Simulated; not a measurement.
# GaH2N: the cost of one run

Program: an electronic-structure code. Level of theory: DFT PBE+D3(BJ), scalar-relativistic, plane waves, PAW. These are calculated values, not measurements.

### Step 1. The system as given

The structure is trigonal, space group P3m1 (No. 156). The conventional cell has a = 3.152 Å, b = 3.152 Å, c = 23.193 Å, α = 90.00°, β = 90.00°, γ = 120.00°. Ga (site symmetry 3m) is surrounded by 1 H at 1.53 Å and 3 N at 1.93 Å. N (site symmetry 3m) has 1 H at 1.02 Å as nearest neighbours. H (site symmetry 3m) is surrounded by 1 Ga at 1.53 Å. H (site symmetry 3m) has 1 N at 1.02 Å as nearest neighbours.

As a file:

```cif
data_structure
_symmetry_space_group_name_H-M 'P 1'
_symmetry_Int_Tables_number 1
_cell_length_a 3.1517
_cell_length_b 3.1517
_cell_length_c 23.1933
_cell_angle_alpha 90.000
_cell_angle_beta 90.000
_cell_angle_gamma 120.000
_cell_volume 199.52
loop_
_atom_site_label
_atom_site_type_symbol
_atom_site_fract_x
_atom_site_fract_y
_atom_site_fract_z
_atom_site_occupancy
Ga1 Ga 0.33333 0.66667 0.50287 1
N1 N 0.66667 0.33333 0.47514 1
H1 H 0.33333 0.66667 0.56884 1
H2 H 0.66667 0.33333 0.43116 1
```

Free-standing sheet.

### Step 2. Relaxing the sheet and its cell in the plane

File input.yaml:

```yaml
crystal:
  lattice:
    - [3.15169, 0.0, 0.0]
    - [-1.575845, 2.7294436, 0.0]
    - [0.0, 0.0, 23.1933334747]
  atoms:
    - { symbol: Ga, position: [0.33333333, 0.66666667, 0.5028743862] }
    - { symbol: "N", position: [0.66666667, 0.33333333, 0.4751365377] }
    - { symbol: H, position: [0.33333333, 0.66666667, 0.5688416238] }
    - { symbol: H, position: [0.66666667, 0.33333333, 0.4311583762] }
basis:
  ecutwfc: 600.0
  fft_grid_basis: typed
kpoints:
  mp_grid: { grid: [12, 12, 1] }
hamiltonian:
  xc: pbe
  dispersion: d3bj
scf:
  occupations: { method: gaussian, width: 0.05 }
output:
  forces: true
  eigenvalues: true
  stress: true
efield:
  axis: 3
  dipole_correction: true
  ramp_width: 0.04
relax:
  adjacent_minimum: "off"
  f_tol: 0.02
  max_steps: 60
  cell: { fix: [c, alpha, beta], stress_tol: 0.05 }
```

Started as:

```
dft run input.yaml --threads 1 --pin off --max-ram 2211MiB --backend cpu --events-out ev --progress --plain --runs-dir out
```

**Question.** How long does this run take on 1 thread of Intel Xeon 6975P-C (Granite Rapids), shared host, and how much memory does it need?

About 28 s, with a peak of 0.56 GiB.
